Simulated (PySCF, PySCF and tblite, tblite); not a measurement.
**C2H11ClF2Si5: telling isomers apart by computed NMR**

Aim: see whether computed shieldings tell isomers of C2H11ClF2Si5 apart.

Programs: PySCF 2.14.0 with density-fitted response routines of our own, and tblite 0.8.0. All values are computed, except where a source is named. Atoms count from 0 throughout.

## Step 1: The molecule as given

21 atoms, charge 0, multiplicity 1; geometry from: MMFF94s geometry. This is the first candidate.

Bonds of the start (Å): C0–H10 1.11, C0–H11 1.09, C0–H12 1.08, C0–Si1 1.82, C6–H17 1.09, C6–H18 1.09, C6–H19 1.09, Si1–F2 1.60, Si1–Si3 2.26, Si1–Si8 2.28, Si3–H13 1.50, Si3–Si4 2.23, Si3–Si5 2.26, Si4–H14 1.49, Si4–H15 1.49, Si4–H16 1.49, Si5–C6 1.83, Si5–F7 1.61, Si5–Si8 2.27, Si8–Cl9 2.04, Si8–H20 1.48.

## Step 2: GFN2-xTB relaxation, isomer A, conformer 1

The job: settings as JSON, then the geometry in Å.

```
{"job": {"xc": "GFN2-xTB", "basis": "xTB", "kind": "relax"}, "charge": 0, "multiplicity": 1}
C     -1.280900    -1.711200    -1.178800
Si    -0.890700    -1.438800     0.573500
F     -1.850500    -2.300500     1.519500
Si    -0.708400     0.729100     1.199700
Si    -1.726100     2.092400    -0.247400
Si     1.502500     0.551800     0.788900
C      2.018100     1.052400    -0.893900
F      2.424200     1.274900     1.892600
Si     1.330300    -1.700900     1.029600
Cl     1.714900    -2.367600     2.916900
H     -2.324600    -1.420400    -1.402300
H     -1.192000    -2.766200    -1.452900
H     -0.646000    -1.135700    -1.839800
H     -1.025600     0.957100     2.643200
H     -1.347300     3.517300    -0.014200
H     -3.203700     1.961200    -0.165500
H     -1.295200     1.726700    -1.624800
H      3.059600     0.774900    -1.084900
H      1.935900     2.135300    -1.024200
H      1.418600     0.577700    -1.665000
H      2.077700    -2.492600     0.029200
```

Started as:

```console
> OMP_NUM_THREADS=1 python ens_run.py task.json out
```

This one command runs the whole study; its stages follow in the order run.

The log of the run:

```text
step      E/eV     max force
  0    -887.57580    2.305
  1    -887.81127    1.090
  2    -887.93317    0.658
  3    -888.00235    0.706
  4    -888.06479    0.548
  5    -888.11166    0.480
  6    -888.15010    0.479
  7    -888.18001    0.352
  8    -888.20356    0.362
  9    -888.22688    0.319
 10    -888.25216    0.420
 11    -888.27186    0.495
 12    -888.28247    0.366
 13    -888.28744    0.163
 14    -888.29025    0.108
 15    -888.29332    0.162
 16    -888.29795    0.230
 17    -888.30390    0.239
 18    -888.30900    0.163
 19    -888.31148    0.108
 20    -888.31251    0.096
 21    -888.31338    0.090
 22    -888.31459    0.095
 23    -888.31631    0.111
 24    -888.31828    0.118
 25    -888.31984    0.098
 26    -888.32080    0.054
 27    -888.32156    0.083
 28    -888.32247    0.108
 29    -888.32363    0.112
 30    -888.32478    0.093
 31    -888.32567    0.080
 32    -888.32639    0.077
 33    -888.32716    0.098
 34    -888.32801    0.107
 35    -888.32873    0.075
 36    -888.32921    0.061
 37    -888.32961    0.060
 38    -888.33010    0.056
 39    -888.33073    0.065
 40    -888.33135    0.058
 41    -888.33181    0.057
 42    -888.33216    0.053
 43    -888.33257    0.058
 44    -888.33321    0.081
 45    -888.33418    0.092
 46    -888.33536    0.085
 47    -888.33648    0.079
 48    -888.33753    0.082
 49    -888.33863    0.090
 50    -888.33987    0.091
 51    -888.34127    0.076
 52    -888.34273    0.075
 53    -888.34429    0.093
 54    -888.34618    0.106
 55    -888.34824    0.102
 56    -888.34967    0.089
 57    -888.35040    0.065
 58    -888.35088    0.051
 59    -888.35144    0.066
 60    -888.35225    0.077
 61    -888.35306    0.065
 62    -888.35355    0.034
 63    -888.35355    0.034
 64    -888.35366    0.027
 65    -888.35389    0.027
 66    -888.35394    0.025
 67    -888.35403    0.018
 68    -888.35406    0.019
 69    -888.35415    0.027
 70    -888.35424    0.035
 71    -888.35434    0.029
 72    -888.35440    0.013
 73    -888.35444    0.012
 74    -888.35447    0.018
 75    -888.35450    0.018
 76    -888.35453    0.012
 77    -888.35455    0.013
 78    -888.35459    0.024
 79    -888.35466    0.037
 80    -888.35477    0.046
 81    -888.35489    0.035
 82    -888.35501    0.032
 83    -888.35510    0.031
 84    -888.35522    0.040
 85    -888.35539    0.052
 86    -888.35559    0.044
 87    -888.35578    0.032
 88    -888.35595    0.031
 89    -888.35616    0.050
 90    -888.35646    0.064
 91    -888.35682    0.058
 92    -888.35717    0.041
 93    -888.35748    0.043
 94    -888.35786    0.063
 95    -888.35839    0.072
 96    -888.35899    0.054
 97    -888.35945    0.050
 98    -888.35973    0.039
 99    -888.35993    0.029
100    -888.36012    0.037
101    -888.36031    0.052
102    -888.36049    0.054
103    -888.36068    0.039
104    -888.36090    0.040
105    -888.36112    0.040
106    -888.36130    0.043
107    -888.36146    0.051
108    -888.36160    0.033
109    -888.36170    0.022
110    -888.36180    0.024
111    -888.36190    0.030
112    -888.36199    0.026
113    -888.36208    0.027
114    -888.36216    0.020
115    -888.36222    0.020
116    -888.36228    0.020
117    -888.36234    0.019
118    -888.36242    0.021
119    -888.36249    0.022
120    -888.36255    0.018
121    -888.36260    0.015
122    -888.36265    0.017
123    -888.36270    0.018
124    -888.36277    0.023
125    -888.36286    0.025
126    -888.36299    0.025
127    -888.36314    0.030
128    -888.36328    0.027
129    -888.36338    0.022
130    -888.36346    0.024
131    -888.36356    0.023
132    -888.36368    0.030
133    -888.36382    0.029
134    -888.36396    0.019
135    -888.36407    0.020
136    -888.36415    0.017
137    -888.36419    0.015
138    -888.36422    0.010
139    -888.36425    0.016
140    -888.36430    0.021
141    -888.36435    0.022
142    -888.36441    0.018
143    -888.36446    0.015
144    -888.36449    0.012
145    -888.36452    0.014
146    -888.36454    0.013
147    -888.36456    0.010
148    -888.36458    0.009
149    -888.36460    0.010
150    -888.36462    0.014
151    -888.36465    0.016
152    -888.36469    0.016
153    -888.36473    0.013
154    -888.36476    0.010
155    -888.36478    0.008
156    -888.36479    0.008
157    -888.36482    0.012
158    -888.36485    0.016
159    -888.36489    0.022
160    -888.36493    0.018
161    -888.36497    0.015
162    -888.36499    0.012
163    -888.36501    0.014
164    -888.36504    0.014
165    -888.36507    0.012
166    -888.36509    0.012
167    -888.36510    0.012
168    -888.36512    0.012
169    -888.36513    0.008
170    -888.36514    0.009
171    -888.36515    0.007
172    -888.36516    0.005
173    -888.36516    0.006
174    -888.36517    0.011
175    -888.36519    0.014
176    -888.36520    0.012
177    -888.36521    0.006
178    -888.36522    0.006
179    -888.36523    0.008
180    -888.36524    0.013
181    -888.36526    0.013
182    -888.36527    0.009
183    -888.36529    0.006
184    -888.36530    0.006
185    -888.36531    0.006
186    -888.36532    0.005
187    -888.36532    0.006
188    -888.36533    0.006
189    -888.36533    0.008
190    -888.36534    0.007
191    -888.36535    0.005
192    -888.36535    0.006
193    -888.36536    0.008
194    -888.36536    0.006
195    -888.36536    0.003
```

The energy fell by 0.790 eV, and the atoms moved 0.56 Å (root mean square).

## Step 3: Shieldings, isomer A, conformer 1: CAM-B3LYP/6-31G*

The job: settings as JSON, then the geometry in Å.

```
{"job": {"xc": "CAM-B3LYP", "basis": "6-31G*", "kind": "nmr", "pop": true}, "charge": 0, "multiplicity": 1}
C     -1.761607    -2.120996    -0.974253
Si    -0.900378    -1.547766     0.621234
F     -1.729607    -2.350730     1.777934
Si    -0.759317     0.810412     0.966252
Si    -1.832896     2.250033    -0.504201
Si     1.610165     0.546397     0.840346
C      2.484098     1.419443    -0.605363
F      2.422866     1.114936     2.139072
Si     1.451338    -1.814844     0.723622
Cl     2.130693    -2.806512     2.370529
H     -2.815840    -1.859285    -0.967933
H     -1.695788    -3.197434    -1.105787
H     -1.311750    -1.653745    -1.844153
H     -1.188425     1.182250     2.332177
H     -1.496675     3.664043    -0.314960
H     -3.295746     2.164113    -0.471909
H     -1.432697     1.913399    -1.876871
H      3.540104     1.168224    -0.651069
H      2.411428     2.499461    -0.514758
H      2.036248     1.138019    -1.552795
H      2.124863    -2.502474    -0.387585
```

The log of the run:

```text
coarse grid: 20912 points
cycle   1  E = -2190.1252845228  dE =  7.205e-01  |g| = 8.933e-01  |ddm| = 4.117e+00
cycle   2  E = -2190.0266873585  dE =  9.860e-02  |g| = 1.237e+00  |ddm| = 2.326e+00
cycle   3  E = -2190.2969693689  dE = -2.703e-01  |g| = 8.737e-02  |ddm| = 1.365e+00
cycle   4  E = -2190.2985175147  dE = -1.548e-03  |g| = 4.140e-02  |ddm| = 1.356e-01
cycle   5  E = -2190.2989905239  dE = -4.730e-04  |g| = 4.908e-03  |ddm| = 4.966e-02
cycle   6  E = -2190.2989996979  dE = -9.174e-06  |g| = 1.470e-03  |ddm| = 1.118e-02
final grid: 176096 points
cycle   7  E = -2190.1772558770  dE = -1.215e-05  |g| = 4.483e-03  |ddm| = 1.832e-02
cycle   8  E = -2190.1772562138  dE = -3.368e-07  |g| = 4.627e-03  |ddm| = 9.388e-03
cycle   9  E = -2190.1772612896  dE = -5.076e-06  |g| = 5.125e-04  |ddm| = 4.615e-03
cycle  10  E = -2190.1772613347  dE = -4.506e-08  |g| = 1.208e-04  |ddm| = 5.890e-04
cycle  11  E = -2190.1772613380  dE = -3.386e-09  |g| = 3.476e-05  |ddm| = 2.243e-04
cycle  12  E = -2190.1772613384  dE = -4.075e-10  |g| = 6.692e-06  |ddm| = 6.637e-05
converged SCF energy = -2190.1772613384

GIAO shielding tensors (ppm)
atom      isotropic    diamagn.    paramagn.     s11        s22        s33       span
  0 C      190.636     252.091     -61.454    176.689    196.351    198.868     22.179
  1 Si     346.495     877.293    -530.798    283.062    339.187    417.236    134.174
  2 F      395.788     462.130     -66.342    351.711    409.549    426.103     74.392
  3 Si     487.644     884.917    -397.273    453.867    480.956    528.109     74.242
  4 Si     501.433     882.800    -381.367    481.586    509.880    512.833     31.247
  5 Si     346.448     877.288    -530.840    283.134    339.093    417.117    133.983
  6 C      190.633     252.097     -61.464    176.698    196.323    198.877     22.178
  7 F      395.683     462.129     -66.446    351.721    409.436    425.892     74.172
  8 Si     387.451     881.831    -494.380    327.044    409.217    426.092     99.048
  9 Cl    1086.791    1147.111     -60.320    991.870   1128.946   1139.557    147.687
 10 H       31.669      30.406       1.262     27.589     29.745     37.671     10.082
 11 H       31.692      29.103       2.589     27.271     29.271     38.533     11.262
 12 H       32.838      33.451      -0.612     29.103     31.169     38.243      9.141
 13 H       28.294      31.181      -2.886     24.972     26.481     33.431      8.459
 14 H       28.823      30.131      -1.308     25.066     26.795     34.607      9.542
 15 H       28.822      30.130      -1.307     25.067     26.793     34.607      9.540
 16 H       29.093      32.165      -3.072     25.967     27.848     33.464      7.497
 17 H       31.692      29.105       2.587     27.272     29.271     38.534     11.261
 18 H       31.669      30.406       1.263     27.591     29.743     37.673     10.083
 19 H       32.839      33.458      -0.618     29.104     31.173     38.241      9.136
 20 H       26.844      31.186      -4.342     23.745     25.727     31.059      7.314
```

Wall time 3.5 min (1 thread of AMD EPYC, shared host); peak memory 1.1 GiB.

In short: HOMO -8.20 eV, LUMO -1.09 eV; dipole 4.05 D.

## Step 4: The ensemble, isomer A: properties at CAM-B3LYP/6-31G*

The job: settings as JSON, then the geometry in Å.

```
{"job": {"study": "conf", "smiles": "C[Si@]1(F)[Si@H]([SiH3])[Si@@](C)(F)[Si@H]1Cl", "search": {"seed": 853, "n_embed": 45, "ff_keep": 10, "window": 2.5, "nmax": 6, "temps": [250, 298.15, 350], "t_ref": 298.15, "order": 0.0005}, "level": {"nmr": {"xc": "CAM-B3LYP", "basis": "6-31G*"}}, "kind": "conf"}, "charge": 0, "multiplicity": 1}
C     -1.761607    -2.120996    -0.974253
Si    -0.900378    -1.547766     0.621234
F     -1.729607    -2.350730     1.777934
Si    -0.759317     0.810412     0.966252
Si    -1.832896     2.250033    -0.504201
Si     1.610165     0.546397     0.840346
C      2.484098     1.419443    -0.605363
F      2.422866     1.114936     2.139072
Si     1.451338    -1.814844     0.723622
Cl     2.130693    -2.806512     2.370529
H     -2.815840    -1.859285    -0.967933
H     -1.695788    -3.197434    -1.105787
H     -1.311750    -1.653745    -1.844153
H     -1.188425     1.182250     2.332177
H     -1.496675     3.664043    -0.314960
H     -3.295746     2.164113    -0.471909
H     -1.432697     1.913399    -1.876871
H      3.540104     1.168224    -0.651069
H      2.411428     2.499461    -0.514758
H      2.036248     1.138019    -1.552795
H      2.124863    -2.502474    -0.387585
```

The log of the run:

```text
conformer  sym    E(xTB)   E(DFT)   G(298.15 K)  weight  dipole/D
    1     Cs      0.000    0.000    0.000   1.0000    4.054

mean shielding (ppm) by class
class atoms           250 K   298.15 K      350 K
  0 C  0,6          190.634    190.634    190.634
  1 Si 1,5          346.472    346.472    346.472
  2 F  2,7          395.736    395.736    395.736
  3 Si 3            487.644    487.644    487.644
  4 Si 4            501.433    501.433    501.433
  5 Si 8            387.451    387.451    387.451
  6 Cl 9           1086.791   1086.791   1086.791
  7 H  10,11,12      32.067     32.067     32.067
  8 H  13            28.294     28.294     28.294
  9 H  14,15,16      28.913     28.913     28.913
 10 H  20            26.844     26.844     26.844
```

The search (ETKDG and KDG, MMFF94s, GFN2-xTB) embedded 45 structures, kept 2 distinct ones after the force field and 1 after xTB; 1 was carried on (window 2.5 kcal/mol at the search's own energies). Energies: CAM-B3LYP/6-31G* with D3(BJ).

The conformers at 298 K:

```tsv
no.	group	mirror pair	ΔE xTB	ΔE DFT	ΔG	weight (%)	μ (D)	A, B, C (GHz)
1	Cs	no	0.00	0.00	0.00	100.0	4.05	0.61, 0.44, 0.30
```

Energies in kcal/mol. ΔG holds xTB vibrations and rotation, symmetry numbers and mirror pairs.

Shifts against references run at the same level (19F CFCl3 206.2, 1H TMS 32.47, 13C TMS 195.1, 29Si TMS 417.5 ppm of shielding), by class of atoms, at 298 K:

```tsv
atoms	environment	average
C0, C6	methyl carbon bonded to Si	4.4
H20	hydrogen on a silicon bonded to Cl, 2 Si, in a 4-membered ring	5.62
H13	hydrogen on a silicon bonded to 3 Si, in a 4-membered ring	4.17
H14, H15, H16	hydrogen on a silicon bonded to Si	3.55
H10, H11, H12 and 3 more	hydrogen on a methyl carbon bonded to Si	0.40
Si1, Si5	silicon bonded to C, F, 2 Si, in a 4-membered ring	71.0
Si8	silicon bonded to Cl, 2 Si, H, in a 4-membered ring	30.0
Si3	silicon bonded to 3 Si, H, in a 4-membered ring	-70.2
Si4	silicon bonded to Si, 3 H	-84.0
F2, F7	fluorine bonded to Si	-189.6
Cl9	chlorine bonded to Si	1087 (σ)
```

Effective distances for nuclear Overhauser effects, ⟨r⁻⁶⟩^(−1/6) over all pairs of two classes (Å): H13···H14 3.79.

(Part 1 of 4 ends here.)
